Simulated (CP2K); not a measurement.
# Two attempts at SnNH3F2 (SMILES [NH2][SnH]([F])[F])

Aim: the energy of SnNH3F2 at GFN2-xTB.

The calculation is run with CP2K 2026.2.

### 1 The system as given

The species is SnNH3F2 (7 atoms), meant as a singlet with charge 0. SMILES: `[NH2][SnH]([F])[F]`. The coordinates come from a PBE0-D4/def2-TZVP relaxation. This is one conformer, not always the lowest.

Bond lengths: N1–Sn2 1.988 Å, Sn2–F3 1.906 Å, Sn2–F4 1.907 Å, N1–H5 1.011 Å, N1–H6 1.011 Å, Sn2–H7 1.695 Å. Angles: N1–Sn2–F3 104.1°, N1–Sn2–F4 104.0°, F3–Sn2–F4 106.9°, N1–Sn2–H7 126.8°, F3–Sn2–H7 106.8°, F4–Sn2–H7 106.9°, Sn2–N1–H5 115.0°, Sn2–N1–H6 115.0°, H5–N1–H6 109.3°.

### 2 First attempt

gas.inp reads:

```
&GLOBAL
 PROJECT_NAME gas
 RUN_TYPE ENERGY
 PRINT_LEVEL MEDIUM
&END GLOBAL

&FORCE_EVAL
 METHOD QS
 &DFT
  &QUICKSTEP
   METHOD XTB
   EPS_DEFAULT 1.0E-10
   &XTB
    GFN_TYPE TBLITE
    &TBLITE
     METHOD GFN2
    &END TBLITE
    CHECK_ATOMIC_CHARGES F
   &END XTB
  &END QS
  &POISSON
   PERIODIC NONE
   POISSON_SOLVER ANALYTIC
  &END POISSON
  &SCF
   SCF_GUESS ATOMIC
   EPS_SCF 1.0E-07
   MAX_SCF 150
   ADDED_MOS 8
   &DIAGONALIZATION
    ALGORITHM STANDARD
   &END DIAGONALIZATION
   &MIXING
    METHOD DIRECT_P_MIXING
    ALPHA 0.4
   &END MIXING
  &END SCF
  &PRINT
   &MOMENTS
    PERIODIC F
    REFERENCE COM
    MAX_MOMENT 1
   &END MOMENTS
   &MO ON
    ENERGIES T
    OCCUPATION_NUMBERS T
    NDIGITS 6
    &EACH
     QS_SCF 0
    &END EACH
    ADD_LAST NUMERIC
   &END MO
   &HIRSHFELD OFF
   &END HIRSHFELD
  &END PRINT
 &END DFT
 &SUBSYS
  &CELL
   ABC 19.3 19.8 18.7
   PERIODIC NONE
  &END CELL
  &COORD
   N      8.460800    10.957300     8.911700
   Sn     9.799500     9.488200     8.850500
   F     10.202400     9.149500    10.682900
   F      8.810300     7.987300     8.215100
   H      8.783800    11.812700     9.343200
   H      8.024100    11.173700     8.025900
   H     11.275900     9.493500     8.017100
  &END COORD
 &END SUBSYS
&END FORCE_EVAL
```

The run is started by

```sh
OMP_NUM_THREADS=1 cp2k.psmp gas.inp > gas.out
```

Standard output:

```text
Possible matches for unknown subsection

 QUICKSTEP

   keyword UKS in section %__ROOT__%FORCE_EVAL%DFT score:  104
   keyword MULTIP in section %__ROOT__%FORCE_EVAL%DFT score:  104
   keyword ROKS in section %__ROOT__%FORCE_EVAL%DFT score:  103
   enum MULLIKEN in section %__ROOT__%FORCE_EVAL%DFT for keyword PLUS_U_METHOD score:  103
   keyword SUBCELLS in section %__ROOT__%FORCE_EVAL%DFT score:  103

 *******************************************************************************
 *   ___                                                                       *
 *  /   \                                                                      *
 * [ABORT]                                                                     *
 *  \___/               unknown subsection QUICKSTEP of section DFT            *
 *    |                                                                        *
 *  O/|                                                                        *
 * /| |                                                                        *
 * / \                                               input/input_parsing.F:192 *
 *******************************************************************************

 ===== Routine Calling Stack =====

            4 section_vals_parse
            3 section_vals_parse
            2 section_vals_parse
            1 read_input

Program received signal SIGABRT: Process abort signal.

Backtrace for this error:
#0  0x4ff8263ff957 in ???
#1  0x4ff846cb4cac in __pthread_kill_implementation
#2  0x4ff846c5bfb7 in raise
#3  0x4ff846c45d37 in abort
#4  0x4ff826ad2d83 in ???
#5  0x4ff826ad4297 in ???
#6  0x4ff826c43e77 in ???
#7  0x4ff826c438f7 in ???
#8  0x4ff826c438f7 in ???
#9  0x4ff826519807 in ???
#10  0x4ff826d84e8b in ???
#11  0x4ff826d89d0b in ???
#12  0x4ff8264a0db3 in ???
#13  0x4ff82649ef13 in ???
#14  0x4ff846c46573 in __libc_start_call_main
#15  0x4ff846c46657 in __libc_start_main_impl
#16  0x4ff82649f06f in ???
#17  0xffffffffffffffff in ???
```

Run time: 0.26 s. Hardware: 1 thread of Arm Neoverse V2, shared host.

### 3 Reading the log

The program refused the input.

The log says `\___/               unknown subsection QUICKSTEP of section DFT`. The fault: unknown section.

### 4 Try two

calc.inp reads:

```
&GLOBAL
  PROJECT_NAME calc
  RUN_TYPE ENERGY
  PRINT_LEVEL HIGH
&END GLOBAL
&FORCE_EVAL
  METHOD Quickstep
  &DFT
    &QS
      METHOD XTB
      EPS_DEFAULT 1.0E-10
      &XTB
        GFN_TYPE TBLITE
        &TBLITE
          METHOD GFN2
        &END TBLITE
        CHECK_ATOMIC_CHARGES F
      &END XTB
    &END QS
    &POISSON
      PERIODIC NONE
      POISSON_SOLVER ANALYTIC
    &END POISSON
    # self-consistent field
    &SCF
      SCF_GUESS ATOMIC
      EPS_SCF 1.0E-07
      MAX_SCF 150
      ADDED_MOS 8
      &DIAGONALIZATION
        ALGORITHM STANDARD
      &END DIAGONALIZATION
      &MIXING
        METHOD DIRECT_P_MIXING
        ALPHA 0.4
      &END MIXING
    &END SCF
    # extra output
    &PRINT
      &MOMENTS
        PERIODIC F
        REFERENCE COM
        MAX_MOMENT 1
      &END MOMENTS
      &MO ON
        ENERGIES T
        OCCUPATION_NUMBERS T
        NDIGITS 6
        &EACH
          QS_SCF 0
        &END EACH
        ADD_LAST NUMERIC
      &END MO
      &HIRSHFELD OFF
      &END HIRSHFELD
    &END PRINT
  &END DFT
  # atoms, cell and kinds
  &SUBSYS
    &CELL
      ABC 19.3 19.8 18.7
      PERIODIC NONE
    &END CELL
    &COORD
      N      8.460800    10.957300     8.911700
      Sn     9.799500     9.488200     8.850500
      F     10.202400     9.149500    10.682900
      F      8.810300     7.987300     8.215100
      H      8.783800    11.812700     9.343200
      H      8.024100    11.173700     8.025900
      H     11.275900     9.493500     8.017100
    &END COORD
  &END SUBSYS
&END FORCE_EVAL
```

The run is started by

```sh
OMP_NUM_THREADS=1 cp2k.psmp -i calc.inp > calc.out 2>&1
```

Standard output:

```text
CP2K| version string:                                       CP2K version 2026.2
[...]
 GLOBAL| Method name                                                        CP2K
[...]
 GLOBAL| Run type                                                         ENERGY
[...]
                             - Atoms:                                          7
[...]
                             - Spherical basis functions:                     24
[...]
 Number of electrons:                                                         26
[...]
  *** SCF run converged in    29 steps ***
[...]
  Fermi energy:                                                -0.31545096762678
[...]
 TB_DIPOLE| Moment [Debye]          0.92750599       3.77480091      -2.31243937
 TB_DIPOLE| Derivative [a.u.]       0.00000000       0.00000000       0.00000000
[...]
 ENERGY| Total FORCE_EVAL ( QS ) energy [hartree]            -16.035569461131868
 *** WARNING in force_env_methods.F:472 :: To print the stress tensor ***
 *** switch on the virial evaluation with the keyword: STRESS_TENSOR  ***
[...]
```

It took 0.32 s on 1 thread of Arm Neoverse V2, shared host.

### 5 What came out

Level: GFN2-xTB.

| quantity | value |
| --- | --- |
| total energy | -16.03557 Eh |
| dipole moment (from atomic charges alone) | 4.52 D |
| HOMO energy | -11.93 eV |
| LUMO energy | -7.69 eV |
| HOMO–LUMO gap | 4.24 eV |

The dipole comes from point charges on the atoms alone, without atomic dipoles, so it is partial.
